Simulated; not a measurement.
# ZrO2: a point defect seen from the nuclei (Sc on a Zr site)

Computed with an electronic-structure code (DFT, PBE, plane-wave PAW, default files, scalar-relativistic, as far as a step names no other, unless a step's input says otherwise).

**1. The system as given**

Symmetry: Fm-3m, No. 225, cubic system. Conventional cell: a = 10.180 Å, b = 10.180 Å, c = 10.180 Å, α = 90.00°, β = 90.00°, γ = 90.00°. Sc (site symmetry m-3m) is surrounded by 8 O at 2.20 Å. Around Zr (site symmetry mmm) lie 8 O at 2.20 Å. Zr (site symmetry m-3m) is surrounded by 8 O at 2.20 Å. O (site symmetry 3m) has 1 Sc at 2.20 Å and 3 Zr at 2.20 Å as nearest neighbours. Around O (site symmetry 3m) lie 4 Zr at 2.20 Å.

Structure file:

```cif
data_structure
_symmetry_space_group_name_H-M 'Fm-3m'
_symmetry_Int_Tables_number 225
_cell_length_a 10.1803
_cell_length_b 10.1803
_cell_length_c 10.1803
_cell_angle_alpha 90.000
_cell_angle_beta 90.000
_cell_angle_gamma 90.000
_cell_volume 1055.07
loop_
_atom_site_label
_atom_site_type_symbol
_atom_site_symmetry_multiplicity
_atom_site_Wyckoff_symbol
_atom_site_fract_x
_atom_site_fract_y
_atom_site_fract_z
_atom_site_occupancy
Sc1 Sc 4 a 0.00000 0.00000 0.00000 1
Zr1 Zr 24 d 0.25000 0.25000 0.00000 1
Zr2 Zr 4 b 0.50000 0.00000 0.00000 1
O1 O 32 f 0.12500 0.62500 0.62500 1
O2 O 32 f 0.62500 0.87500 0.87500 1
```

Atom 1 is the impurity.

**2. Single point at the given positions**

Input file input.yaml:

```yaml
crystal:
  lattice:
    - [0.0, 5.0901454116, 5.0901454116]
    - [5.0901454116, 0.0, 5.0901454116]
    - [5.0901454116, 5.0901454116, 0.0]
  atoms:
    - { symbol: Sc, position: [0.0, 0.0, 0.0], spin: 1.0 }
    - { symbol: Zr, position: [0.0, 0.0, 0.5] }
    - { symbol: Zr, position: [0.0, 0.5, 0.0] }
    - { symbol: Zr, position: [0.0, 0.5, 0.5] }
    - { symbol: Zr, position: [0.5, 0.0, 0.0] }
    - { symbol: Zr, position: [0.5, 0.0, 0.5] }
    - { symbol: Zr, position: [0.5, 0.5, 0.0] }
    - { symbol: Zr, position: [0.5, 0.5, 0.5] }
    - { symbol: O, position: [0.125, 0.125, 0.125] }
    - { symbol: O, position: [0.125, 0.125, 0.625] }
    - { symbol: O, position: [0.125, 0.625, 0.125] }
    - { symbol: O, position: [0.125, 0.625, 0.625] }
    - { symbol: O, position: [0.625, 0.125, 0.125] }
    - { symbol: O, position: [0.625, 0.125, 0.625] }
    - { symbol: O, position: [0.625, 0.625, 0.125] }
    - { symbol: O, position: [0.625, 0.625, 0.625] }
    - { symbol: O, position: [0.375, 0.375, 0.375] }
    - { symbol: O, position: [0.375, 0.375, 0.875] }
    - { symbol: O, position: [0.375, 0.875, 0.375] }
    - { symbol: O, position: [0.375, 0.875, 0.875] }
    - { symbol: O, position: [0.875, 0.375, 0.375] }
    - { symbol: O, position: [0.875, 0.375, 0.875] }
    - { symbol: O, position: [0.875, 0.875, 0.375] }
    - { symbol: O, position: [0.875, 0.875, 0.875] }
magnetization:
  spin_polarized: true
kpoints:
  mp_grid: { grid: [3, 3, 3] }
scf:
  occupations: { method: fermi_dirac, width: 0.01 }
hamiltonian:
  xc: pbe
  pseudopotentials: { kind: paw }
output:
  forces: true
  stress: true
  populations: true
  efg:
    quadrupole_moments_barn: { Sc: -0.22, Zr: -0.176, O: -0.02558 }
    contact_densities: true
  write_density: true
  write_potential: true
  elf: true
  volumetric_format: npy
```

Command:

```bash
dft run input.yaml --threads 1 --pin off --max-ram 3072MiB --backend cpu --events-out ev --progress --plain --runs-dir out
```

**Question.** How long does this run take on 1 thread of an Arm CPU, shared host, and how much memory does it need?

About 44 s, with a peak of 0.85 GiB.
